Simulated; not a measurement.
# Ta3F: one candidate structure

Aim: relax Ta3F from this start, Ni3Sn (D0_19) type (P6_3/mmc, No. 194), and see where it ends.

Method: DFT PBE, scalar-relativistic, plane waves, PAW.

1 further run of the same task is left out (set aside as unsound or not needed).

### Step 1. The system as given

Symmetry: P6_3/mmc, No. 194, hexagonal system. Conventional cell: a = 5.615 Å, b = 5.615 Å, c = 4.507 Å, α = 90.00°, β = 90.00°, γ = 120.00°. Around Ta (site symmetry mm2) lie 4 F at 2.77 to 2.81 Å and 8 Ta at 2.78 to 2.81 Å. Around F (site symmetry -6m2) lie 12 Ta at 2.77 to 2.81 Å.

Structure file:

```cif
data_structure
_symmetry_space_group_name_H-M 'P6_3/mmc'
_symmetry_Int_Tables_number 194
_cell_length_a 5.6146
_cell_length_b 5.6146
_cell_length_c 4.5066
_cell_angle_alpha 90.000
_cell_angle_beta 90.000
_cell_angle_gamma 120.000
_cell_volume 123.03
loop_
_atom_site_label
_atom_site_type_symbol
_atom_site_symmetry_multiplicity
_atom_site_Wyckoff_symbol
_atom_site_fract_x
_atom_site_fract_y
_atom_site_fract_z
_atom_site_occupancy
Ta1 Ta 6 h 0.83300 0.66600 0.25000 1
F1 F 2 c 0.33333 0.66667 0.25000 1
```

### Step 2. Quick check of gap, pressure and forces

input.yaml

```yaml
crystal:
  lattice:
    - [5.6145962751, 0.0, 0.0]
    - [-2.8072981375, 4.8623830062, 0.0]
    - [0.0, 0.0, 4.5065797998]
  atoms:
    - { symbol: Ta, position: [0.833, 0.666, 0.25] }
    - { symbol: Ta, position: [0.167, 0.833, 0.75] }
    - { symbol: Ta, position: [0.334, 0.167, 0.25] }
    - { symbol: Ta, position: [0.167, 0.334, 0.75] }
    - { symbol: Ta, position: [0.833, 0.167, 0.25] }
    - { symbol: Ta, position: [0.666, 0.833, 0.75] }
    - { symbol: F, position: [0.3333333333, 0.6666666667, 0.25] }
    - { symbol: F, position: [0.6666666667, 0.3333333333, 0.75] }
basis:
  ecutwfc: 420
kpoints:
  mp_grid: { grid: [6, 6, 4] }
hamiltonian:
  xc: pbe
scf:
  occupations: { method: gaussian, width: 0.1 }
  lower_state_search: "off"
output:
  forces: true
  stress: true
  eigenvalues: true
```

On the command line:

```bash
$ dft run input.yaml --threads 1 --pin off --max-ram 2560MiB --backend cpu --events-out ev --progress --plain --runs-dir out
```

Standard output (excerpt; [...] marks lines left out):

```text
Warning: RAYON_NUM_THREADS=1 ignored (pool sized by the plan → 1); use --threads N
[...]
Pseudopotentials: kind: paw
Pseudopotential: Ta, paw, valence charge 13, recommended cutoff 420 eV (normal), Ta.paw
Pseudopotential: F, paw, valence charge 7, recommended cutoff 420 eV (normal), F.paw
Functional definition: PBE
[...]
Crystal: 8 atoms, lattice volume = 123.031 Å³
Basis set: ecut = 420 eV, 2379 PW (Γ), exchange–correlation on 80×80×64 points (8 copies of the dense FFT grid, shifted against one another)
Bands: 56, of which v1, the nominal top of the filled ones, is band 46 counted from 1 (45 counted from 0)
Symmetry: 24 space group operations
Space group: P63/mmc (ITA 194), of the structure as read, at distance tolerance 5.0e-5 Å
[...]
Entropy (-TS):   -0.024836 eV (-3.104 meV/atom)
Fermi energy:    17.853669 eV
[...]
--- Forces (eV/Å), atoms counted from 1 ---
  atom   1  Ta     0.00000000     0.49971128     0.00000000
  atom   2  Ta    -0.43276267     0.24985564     0.00000000
  atom   3  Ta    -0.43276267    -0.24985564     0.00000000
  atom   4  Ta    -0.00000000    -0.49971128     0.00000000
  atom   5  Ta     0.43276267    -0.24985564     0.00000000
  atom   6  Ta     0.43276267     0.24985564     0.00000000
  atom   7  F      0.00000000    -0.00000000     0.00000000
  atom   8  F     -0.00000000     0.00000000     0.00000000
[...]
--- Stress (GPa, compression-positive) ---
       16.707998      -0.000000       0.000000
       -0.000000      16.707998       0.000000
        0.000000       0.000000      19.237682
  P = ⅓ Tr σ = 17.5512 GPa (175.512 kbar)
--- Band table (eV; the first three rows and the last of 21) ---
[...]
```

Run time: 8.3 s. Hardware: 1 thread of Arm Neoverse V1, shared host; peak memory 0.41 GiB.

The probe gives pressure 17.6 GPa, largest force 0.50 eV/Å, gap on this mesh none (metal). With stress or forces this large, a rough relaxation on a coarse mesh goes ahead of the careful one.

### Step 3. Coarse relaxation

input.yaml, as its differences from that of step 2:

```diff
@@ -27 +27,6 @@
   eigenvalues: true
+relax:
+  adjacent_minimum: "off"
+  f_tol: 0.04
+  max_steps: 70
+  cell: { stress_tol: 0.4 }
```

On the command line:

```bash
$ dft run input.yaml --threads 1 --pin off --max-ram 2560MiB --backend cpu --events-out ev --progress --plain --runs-dir out
```

Standard output:

```text
Warning: RAYON_NUM_THREADS=1 ignored (pool sized by the plan → 1); use --threads N
Engine: dft, aarch64-unknown-linux-gnu
[... 4 set-up lines as earlier in the session ...]
  parameter kappa = 0.804
  parameter beta = 0.06672455060314922
  exchange = pbe_x(kappa = kappa, mu = beta*pi^2/3)
  correlation = pbe_c(beta = beta)
Crystal: 8 atoms, lattice volume = 123.031 Å³
Basis set: ecut = 420 eV, 2379 PW (Γ), exchange–correlation on 80×80×64 points (8 copies of the dense FFT grid, shifted against one another)
Bands: 56, of which v1, the nominal top of the filled ones, is band 46 counted from 1 (45 counted from 0)
[... 2 set-up lines as earlier in the session ...]
k-points: 21 of 144
Non-local potential: Ta, projectors of the file, l = 0: 3, l = 1: 2, l = 2: 2, l = 3: 1
Non-local potential: F, projectors of the file, l = 0: 2, l = 1: 2, l = 2: 1
PAW form: soft (Blöchl's): semilocal exchange-correlation on the pseudo side does not see the compensation charge
PAW one-centre angular grid: Ta, 590 points (default); XC on 64 Gauss nodes
PAW one-centre angular grid: F, 110 points (default); XC on 64 Gauss nodes
Initial density: superposition of atomic densities (neutral atoms: chi_scale 0, normalization atom), corrected by the library's trained network
Initial wavefunctions: pseudopotential atomic-orbital guess
Functional: x = pbe(κ = 0.804, μ = 0.2195149727645171), c = pbe(β = 0.06672455060314922)
SCF iter   1: F=—  HF=-61201.815076 eV  |F-HF|=—  |Δ(HF+E_count)|=         —  Δρ=1.00e-2  dr2=1.25e-1  ethr=1.77e-3  ⟨swp⟩=5.6  Hψ=4596  notcnv=0
preconditioner: auto → Kerker (q_TF=auto, 2.599 Å⁻¹)  [metal: Δε(μ)=0.050 eV  Ē_g=5.179 eV  σ=0.100 eV  W_gap=0.27  n_scr=32 (ndim 8)  ℏωp=21.2 eV  f_vac=0.000  D(μ)=4.35/eV (n_scr^D=26)]
SCF iter   2: F=—  HF=-61201.789881 eV  |F-HF|=—  |Δ(HF+E_count)|=   2.52e-2  Δρ=5.00e-3  dr2=5.02e-2  ethr=1.36e-4  ⟨swp⟩=2.0  Hψ=1500  notcnv=0
SCF iter   3: F=—  HF=-61201.776913 eV  |F-HF|=—  |Δ(HF+E_count)|=   1.30e-2  Δρ=1.30e-3  dr2=3.92e-3  ethr=5.45e-5  ⟨swp⟩=2.1  Hψ=1409  notcnv=0
SCF iter   4: F=—  HF=-61201.775885 eV  |F-HF|=—  |Δ(HF+E_count)|=   1.03e-3  Δρ=3.87e-4  dr2=2.58e-4  ethr=4.26e-6  ⟨swp⟩=2.0  Hψ=1473  notcnv=0
SCF iter   5: F=—  HF=-61201.775840 eV  |F-HF|=—  |Δ(HF+E_count)|=   4.45e-5  Δρ=6.67e-5  dr2=5.97e-6  ethr=2.81e-7  ⟨swp⟩=2.1  Hψ=1499  notcnv=0
SCF iter   6: F=—  HF=-61201.775838 eV  |F-HF|=—  |Δ(HF+E_count)|=   2.87e-6  Δρ=1.07e-5  dr2=1.07e-7  ethr=6.49e-9  ⟨swp⟩=2.0  Hψ=1459  notcnv=0  defer=1
SCF iter   7: F=-61201.775838 eV  HF=-61201.775838 eV  |F-HF|=8.15e-10  |Δ(HF+E_count)|=   3.51e-9  Δρ=2.05e-6  dr2=3.18e-9  ethr=1.09e-10  ⟨swp⟩=9.6  Hψ=4436  notcnv=0
SCF 1 converged in 7 iterations: F = -61201.775838 eV  dr2 = 3.18e-9
relax step   1: F+E_penalty+E_count = -61201.77583761 eV  Δ(F+E_penalty+E_count) = +0.000e0 eV  max|allowed force component| = 4.997e-1 eV/Å  Δτ_max = 0.0000 Å  P = +17.551 GPa  Ω = 123.031 Å³  (7 SCF iters, dr2 threshold 1.00e-7 eV, accepted)
Crystal: 8 atoms, lattice volume = 140.045 Å³
Basis set: ecut = 420 eV, 2739 PW (Γ), exchange–correlation on 80×80×64 points (8 copies of the dense FFT grid, shifted against one another)
Initial density: handed on by an earlier stage of this run
Initial wavefunctions: those handed on with the density
SCF iter   1: F=—  HF=-61203.346240 eV  |F-HF|=—  |Δ(HF+E_count)|=         —  Δρ=4.24e-2  dr2=3.99e0  ethr=3.10e-3  ⟨swp⟩=9.5  Hψ=5003  notcnv=0
preconditioner: auto → Kerker (q_TF=auto, 2.544 Å⁻¹)  [metal: Δε(μ)=0.011 eV  Ē_g=5.010 eV  σ=0.100 eV  W_gap=0.06  n_scr=44 (ndim 8)  ℏωp=19.8 eV  f_vac=0.000  D(μ)=7.00/eV (n_scr^D=70)]
SCF iter   2: F=—  HF=-61202.604573 eV  |F-HF|=—  |Δ(HF+E_count)|=   7.42e-1  Δρ=2.14e-2  dr2=4.66e-1  ethr=3.10e-3  ⟨swp⟩=2.4  Hψ=1988  notcnv=0  defer=47
SCF iter   3: F=—  HF=-61202.499460 eV  |F-HF|=—  |Δ(HF+E_count)|=   1.05e-1  Δρ=9.78e-3  dr2=2.56e-1  ethr=5.07e-4  ⟨swp⟩=2.0  Hψ=1961  notcnv=0  defer=56
SCF iter   4: F=—  HF=-61202.412429 eV  |F-HF|=—  |Δ(HF+E_count)|=   8.70e-2  Δρ=3.51e-3  dr2=1.36e-2  ethr=2.78e-4  ⟨swp⟩=2.0  Hψ=1680  notcnv=0  defer=56
SCF iter   5: F=—  HF=-61202.413289 eV  |F-HF|=—  |Δ(HF+E_count)|=   8.60e-4  Δρ=1.79e-3  dr2=5.83e-3  ethr=1.48e-5  ⟨swp⟩=2.1  Hψ=1831  notcnv=0  defer=50
SCF iter   6: F=—  HF=-61202.412328 eV  |F-HF|=—  |Δ(HF+E_count)|=   9.61e-4  Δρ=4.43e-4  dr2=3.69e-4  ethr=6.33e-6  ⟨swp⟩=2.0  Hψ=1244  notcnv=0  defer=50
SCF iter   7: F=—  HF=-61202.412408 eV  |F-HF|=—  |Δ(HF+E_count)|=   7.91e-5  Δρ=1.27e-4  dr2=2.62e-5  ethr=4.02e-7  ⟨swp⟩=2.0  Hψ=1287  notcnv=0  defer=50
SCF iter   8: F=-61202.412404 eV  HF=-61202.412404 eV  |F-HF|=1.53e-9  |Δ(HF+E_count)|=   4.01e-6  Δρ=7.39e-6  dr2=4.29e-8  ethr=8.70e-10  ⟨swp⟩=10.2  Hψ=5523  notcnv=0
SCF 2 converged in 8 iterations: F = -61202.412404 eV  dr2 = 4.29e-8
relax step   2: F+E_penalty+E_count = -61202.41240352 eV  Δ(F+E_penalty+E_count) = -6.366e-1 eV  max|allowed force component| = 2.848e-1 eV/Å  Δτ_max = 0.0389 Å  P = -4.405 GPa  Ω = 140.045 Å³  energy of the carried Pulay correction = -2.513e-2 eV  (8 SCF iters, dr2 threshold 8.00e-7 eV, accepted)
Crystal: 8 atoms, lattice volume = 136.789 Å³
Basis set: ecut = 420 eV, 2691 PW (Γ), exchange–correlation on 80×80×64 points (8 copies of the dense FFT grid, shifted against one another)
iter 1 solved again at ethr=2.84e-4 eV; its pass at ethr=3.10e-3 eV (dr2=2.61e-1 eV) is discarded
SCF iter   1: F=—  HF=-61202.516015 eV  |F-HF|=—  |Δ(HF+E_count)|=         —  Δρ=9.95e-3  dr2=2.55e-1  ethr=2.84e-4  ⟨swp⟩=1.0  Hψ=4910  notcnv=0
preconditioner: auto → Kerker (q_TF=auto, 2.554 Å⁻¹)  [metal: Δε(μ)=0.004 eV  Ē_g=4.643 eV  σ=0.100 eV  W_gap=0.02  n_scr=44 (ndim 8)  ℏωp=20.1 eV  f_vac=0.000  D(μ)=6.30/eV (n_scr^D=58)]
SCF iter   2: F=—  HF=-61202.487856 eV  |F-HF|=—  |Δ(HF+E_count)|=   2.82e-2  Δρ=4.24e-3  dr2=7.36e-2  ethr=2.77e-4  ⟨swp⟩=1.0  Hψ=1177  notcnv=0
SCF iter   3: F=—  HF=-61202.473965 eV  |F-HF|=—  |Δ(HF+E_count)|=   1.39e-2  Δρ=1.19e-3  dr2=5.69e-3  ethr=8.00e-5  ⟨swp⟩=1.4  Hψ=1223  notcnv=0
SCF iter   4: F=—  HF=-61202.472623 eV  |F-HF|=—  |Δ(HF+E_count)|=   1.34e-3  Δρ=3.80e-4  dr2=2.18e-4  ethr=6.19e-6  ⟨swp⟩=2.0  Hψ=1534  notcnv=0
SCF iter   5: F=—  HF=-61202.472744 eV  |F-HF|=—  |Δ(HF+E_count)|=   1.21e-4  Δρ=4.64e-5  dr2=2.17e-6  ethr=2.37e-7  ⟨swp⟩=2.0  Hψ=1586  notcnv=0
SCF iter   6: F=-61202.472745 eV  HF=-61202.472745 eV  |F-HF|=2.91e-8  |Δ(HF+E_count)|=   9.50e-7  Δρ=1.19e-5  dr2=1.73e-7  ethr=8.70e-10  ⟨swp⟩=8.6  Hψ=4881  notcnv=0
SCF 3 converged in 6 iterations: F = -61202.472745 eV  dr2 = 1.73e-7
relax step   3: F+E_penalty+E_count = -61202.47274475 eV  Δ(F+E_penalty+E_count) = -6.034e-2 eV  max|allowed force component| = 1.443e-1 eV/Å  Δτ_max = 0.0009 Å  P = -0.878 GPa  Ω = 136.789 Å³  energy of the carried Pulay correction = -2.057e-2 eV  (6 SCF iters, dr2 threshold 8.00e-7 eV, accepted)
[... 13 lines left out ...]
relax step   4: F+E_penalty+E_count = -61202.47846210 eV  Δ(F+E_penalty+E_count) = -5.717e-3 eV  max|allowed force component| = 4.550e-2 eV/Å  Δτ_max = 0.0040 Å  P = +0.068 GPa  Ω = 136.099 Å³  energy of the carried Pulay correction = -1.959e-2 eV  (6 SCF iters, dr2 threshold 8.00e-7 eV, accepted)
[... 11 lines left out ...]
relax step   5: F+E_penalty+E_count = -61202.47913894 eV  Δ(F+E_penalty+E_count) = -6.768e-4 eV  max|allowed force component| = 2.883e-3 eV/Å  Δτ_max = 0.0025 Å  P = +0.100 GPa  Ω = 136.155 Å³  energy of the carried Pulay correction = -1.967e-2 eV  (6 SCF iters, dr2 threshold 1.29e-7 eV, accepted)
[... 11 lines left out ...]
relax step   6: F+E_penalty+E_count = -61202.51634359 eV  Δ(F+E_penalty+E_count) = -3.720e-2 eV  max|allowed force component| = 3.735e-3 eV/Å  Δτ_max = 0.0000 Å  P = +0.554 GPa  Ω = 136.155 Å³  stress off target by 7.71e-1 GPa  SCF on the basis re-selected at this cell (its energy is not comparable with the rows above)  (6 SCF iters)
[... 12 lines left out ...]
relax step   7: F+E_penalty+E_count = -61202.51682686 eV  Δ(F+E_penalty+E_count) = -4.833e-4 eV  max|allowed force component| = 9.143e-3 eV/Å  Δτ_max = 0.0019 Å  P = +0.082 GPa  Ω = 136.642 Å³  energy of the carried Pulay correction = -7.126e-4 eV  (6 SCF iters, dr2 threshold 8.00e-7 eV, accepted)
iter 1 solved again at ethr=2.15e-8 eV; its pass at ethr=3.10e-3 eV (dr2=1.98e-5 eV) is discarded
SCF iter   1: F=—  HF=-61202.517314 eV  |F-HF|=—  |Δ(HF+E_count)|=         —  Δρ=8.50e-5  dr2=2.91e-7  ethr=2.15e-8  ⟨swp⟩=4.1  Hψ=8314  notcnv=0
preconditioner: auto → Kerker (q_TF=auto, 2.554 Å⁻¹)  [metal: Δε(μ)=0.011 eV  Ē_g=4.725 eV  σ=0.100 eV  W_gap=0.06  n_scr=44 (ndim 8)  ℏωp=20.1 eV  f_vac=0.000  D(μ)=5.79/eV (n_scr^D=46)]
SCF iter   2: F=—  HF=-61202.517492 eV  |F-HF|=—  |Δ(HF+E_count)|=   1.78e-4  Δρ=4.29e-5  dr2=6.60e-8  ethr=3.16e-10  ⟨swp⟩=2.0  Hψ=1542  notcnv=0
iter 3 did not close the SCF: its close was put off for the readings that it lacked (scf_convergence_deferred on its scf_iter line)
SCF iter   3: F=-61202.517501 eV  HF=-61202.517501 eV  |F-HF|=4.26e-8  |Δ(HF+E_count)|=   8.97e-6  Δρ=3.06e-6  dr2=8.32e-10  ethr=7.17e-11  ⟨swp⟩=2.0  Hψ=1468  notcnv=0
iter 4 did not close the SCF: its close was put off for the readings that it lacked (scf_convergence_deferred on its scf_iter line)
SCF iter   4: F=-61202.517501 eV  HF=-61202.517501 eV  |F-HF|=6.55e-11  |Δ(HF+E_count)|=   4.27e-8  Δρ=1.86e-7  dr2=2.35e-11  ethr=1.00e-12  ⟨swp⟩=2.0  Hψ=1476  notcnv=0
iter 5 did not close the SCF: its close was put off for the readings that it lacked (scf_convergence_deferred on its scf_iter line)
SCF iter   5: F=-61202.517501 eV  HF=-61202.517501 eV  |F-HF|=1.46e-11  |Δ(HF+E_count)|=  6.55e-11  Δρ=4.20e-8  dr2=2.75e-12  ethr=1.00e-12  ⟨swp⟩=1.0  Hψ=1176  notcnv=0
iter 6 did not close the SCF: its close was put off for the readings that it lacked (scf_convergence_deferred on its scf_iter line)
SCF iter   6: F=-61202.517501 eV  HF=-61202.517501 eV  |F-HF|=5.82e-11  |Δ(HF+E_count)|=  3.64e-11  Δρ=9.73e-9  dr2=8.37e-14  ethr=1.00e-12  ⟨swp⟩=1.0  Hψ=1176  notcnv=0
SCF iter   7: F=-61202.517501 eV  HF=-61202.517501 eV  |F-HF|=2.18e-11  |Δ(HF+E_count)|=  4.37e-11  Δρ=3.39e-9  dr2=1.23e-14  ethr=1.00e-12  ⟨swp⟩=1.3  Hψ=2505  notcnv=0
SCF 8 converged in 7 iterations: F = -61202.517501 eV  dr2 = 1.23e-14
relax step   8: F+E_penalty+E_count = -61202.51750084 eV  Δ(F+E_penalty+E_count) = -6.740e-4 eV  max|allowed force component| = 9.115e-3 eV/Å  Δτ_max = 0.0000 Å  P = +0.085 GPa  Ω = 136.642 Å³  stress off target by 1.69e-1 GPa  SCF on the basis re-selected at this cell (its energy is not comparable with the rows above)  (7 SCF iters)
basis re-selected at this cell: Δ(F+E_penalty+E_count) = -6.740e-4 eV, ΔP = +0.003 GPa vs the last step (what re-selecting the basis moved, of the pressure what is left beyond the Pulay correction that the steps carried, after the strain that the cell walked since its last selection, with what the two solves' SCF thresholds leave and, on support functions, any second-order correction that the steps lacked; it is no measure of the basis error at this ecutwfc). This SCF's stress stands 1.69e-1 GPa from its target on what of the cell is left free (relax.cell.stress_tol is 4.00e-1 GPa) and its largest allowed force component is 9.12e-3 eV/Å (relax.f_tol is 4.00e-2 eV/Å): within both
SCF converged after 7 iterations
Free energy (F): -61202.517501 eV
Harris-Foulkes:  -61202.517501 eV  (|F-HF|=2.18e-11)
Internal energy: -61202.488547 eV  (E = F + TS)
E sigma→0 (E₀):  -61202.503024 eV
Entropy (-TS):   -0.028954 eV (-3.619 meV/atom)
Fermi energy:    15.730495 eV
--- Per-component energies (eV) ---
  E_band       = -817.449120
  E_kinetic    = 2598.504188
  E_local      = -4729.334079  (includes V_loc(G=0)·N_el)
  E_nonlocal   = 239.045135
  E_hartree    = 1650.029397
  E_xc         = -1464.190162
  E_vxc        = -1420.864770  (∫ρ·V_xc dr)
  E_paw        = -50777.518821  (= ΣΔE_a)
  E_vpaw       = -804.863322  (= ΣTr[D̂ρ^β])
  E_aug_tail   = 0.004933  (compensation charges beyond the density's cutoff)
  E_ewald      = -8719.029138
  E_smearing   = -0.028954  (= −TS)
  E_closure    = 0.000000  (closes the sum)
  Σ components = -61202.517501   (vs F -61202.517501, Δ=0.00e0)
--- Forces (eV/Å), atoms counted from 1 ---
  atom   1  Ta    -0.00000000    -0.00911540     0.00000000
  atom   2  Ta     0.00789417    -0.00455770     0.00000000
  atom   3  Ta     0.00789417     0.00455770     0.00000000
  atom   4  Ta     0.00000000     0.00911540     0.00000000
  atom   5  Ta    -0.00789417     0.00455770     0.00000000
  atom   6  Ta    -0.00789417    -0.00455770     0.00000000
  atom   7  F     -0.00000000    -0.00000000     0.00000000
  atom   8  F      0.00000000    -0.00000000     0.00000000
  max |Σ_I F_I| component: 2.60e-17 eV/Å
--- Stress (GPa, compression-positive) ---
        0.043338      -0.000000       0.000000
       -0.000000       0.043338       0.000000
        0.000000       0.000000       0.168576
  P = ⅓ Tr σ = 0.0851 GPa (0.851 kbar)
--- Band table (eV; the first three rows and the last of 21) ---
  k-point 0: bands = ["-51.9658", "-51.8708", "-51.8708", "-51.8650", "-51.8213", "-51.8213", "-19.0954", "-18.9920", "-18.8522", "-18.7200", "-18.7200", "-18.6503", "-18.6503", "-18.6128", "-18.6128", "-18.3617", "-18.1215", "-18.1215", "-18.0396", "-18.0032", "-18.0032", "-17.9957", "-17.9957", "-17.9708", "-8.2092", "-8.1789", "8.9620", "9.4776", "9.6857", "9.6857", "9.8458", "9.8458", "9.9101", "11.8579", "12.6623", "12.7028", "12.9727", "12.9727", "13.0190", "13.0190", "14.0771", "14.0771", "14.1140", "15.7828", "15.8652", "15.9323", "15.9323", "16.8314", "16.8314", "17.3777", "17.3777", "17.6463", "18.8890", "18.8890", "18.9490", "18.9490"]
  k-point 1: bands = ["-51.9512", "-51.8798", "-51.8636", "-51.8636", "-51.8285", "-51.8285", "-19.0813", "-19.0137", "-18.8585", "-18.8585", "-18.7449", "-18.7449", "-18.7227", "-18.3834", "-18.3834", "-18.3159", "-18.1133", "-18.1133", "-18.1058", "-18.0881", "-18.0068", "-18.0068", "-17.9880", "-17.9880", "-8.1999", "-8.1804", "8.7871", "9.4647", "9.7339", "9.7339", "9.9367", "9.9367", "10.6929", "11.4377", "12.3858", "12.3858", "12.7785", "12.9796", "13.2283", "13.2283", "14.6254", "14.6254", "14.6641", "14.6972", "14.6972", "14.7443", "16.3955", "17.3797", "17.3797", "17.8843", "18.1456", "18.1456", "18.2775", "18.4676", "18.4676", "18.7208"]
  k-point 2: bands = ["-51.9156", "-51.9156", "-51.8461", "-51.8461", "-51.8461", "-51.8461", "-19.0484", "-19.0484", "-18.8706", "-18.8706", "-18.8706", "-18.8706", "-18.4200", "-18.4200", "-18.2033", "-18.2033", "-18.1676", "-18.1676", "-18.1676", "-18.1676", "-18.0051", "-18.0051", "-18.0051", "-18.0051", "-8.1863", "-8.1863", "9.0366", "9.0366", "9.8900", "9.8900", "9.8900", "9.8900", "11.4480", "11.4480", "12.6976", "12.6976", "12.6976", "12.6976", "13.1261", "13.1261", "14.2202", "14.2202", "14.3521", "14.3521", "14.3521", "14.3521", "17.6217", "17.6217", "18.0644", "18.0644", "18.0644", "18.0644", "18.1358", "18.1358", "19.3847", "19.3847"]
  k-point 20: bands = ["-51.8925", "-51.8925", "-51.8693", "-51.8693", "-51.8461", "-51.8461", "-18.8270", "-18.8270", "-18.8077", "-18.8077", "-18.7913", "-18.7913", "-18.3770", "-18.3770", "-18.3633", "-18.3633", "-18.2695", "-18.2695", "-18.1888", "-18.1888", "-18.0925", "-18.0925", "-18.0850", "-18.0850", "-8.1691", "-8.1691", "9.0418", "9.0418", "9.4749", "9.4749", "9.8214", "9.8214", "11.8989", "11.8989", "13.6429", "13.6429", "13.7643", "13.7643", "14.3943", "14.3943", "14.4488", "14.4488", "15.1701", "15.1701", "15.3914", "15.3914", "15.7368", "15.7368", "16.4667", "16.4667", "16.8304", "16.8304", "17.0438", "17.0438", "18.0748", "18.0748"]
--- Relaxed structure (6 steps of the walk, 6 accepted, 2 SCFs on fresh bases) ---
  F+E_penalty+E_count = -61202.51750084 eV   max|allowed force component| = 9.115e-3 eV/Å   (the final SCF, on the basis selected at the relaxed cell)
  cell:  # Å, volume = 136.6423 Å³
    - [5.787274755594177, -2.975537479391409e-11, 0.0]
    - [-2.893637377771319, 5.011926957039813, 0.0]
    - [0.0, 0.0, 4.710927870133282]
  atoms:
    - { symbol: Ta, position: [0.8379564785441926, 0.6759129570883856, 0.25] }
    - { symbol: Ta, position: [0.16204352145580697, 0.8379564785441926, 0.75] }
    - { symbol: Ta, position: [0.3240870429116142, 0.16204352145580717, 0.25] }
    - { symbol: Ta, position: [0.1620435214558071, 0.32408704291161433, 0.75] }
    - { symbol: Ta, position: [0.8379564785441925, 0.16204352145580714, 0.25] }
    - { symbol: Ta, position: [0.6759129570883857, 0.8379564785441932, 0.75] }
    - { symbol: F, position: [0.3333333333333332, 0.6666666666666666, 0.25] }
    - { symbol: F, position: [0.6666666666666666, 0.3333333333333333, 0.75] }
```

It took 83 s on 1 thread of Arm Neoverse V1, shared host; peak memory 0.45 GiB.

Relaxation path:

```
step  energy from step 1 (eV/cell)  largest force component (eV/Å)  pressure (GPa)  volume (Å³)
   1                        0.0000                          0.4997           17.55       123.03
   2                       -0.6366                          0.2848           -4.40       140.04
   3                       -0.6969                          0.1443           -0.88       136.79
   4                       -0.7026                          0.0455            0.07       136.10
   5                       -0.7033                          0.0029            0.10       136.15
   6                       -0.7405                          0.0037            0.55       136.15
   7                       -0.7410                          0.0091            0.08       136.64
   8                       -0.7417                          0.0091            0.09       136.64
```

Step 1 is the start. Steps 6, 8 each repeat the geometry before them on a plane-wave basis chosen anew, so the energy can jump there without any move.

|  | before | after | change |
| --- | --- | --- | --- |
| a (Å) | 5.615 | 5.787 | +3.1 % |
| b (Å) | 5.615 | 5.787 | +3.1 % |
| c (Å) | 4.507 | 4.711 | +4.5 % |
| volume (Å³/atom) | 15.38 | 17.08 | +11.1 % |
| shortest distance (Å) | 2.774 | 2.813 | +1.4 % |
| space group (0.01 Å) | P6_3/mmc | P6_3/mmc | same |

The run keeps the 24 symmetry operations of the start, so it could not have lowered the symmetry.

(Part 1 of 4 ends here.)
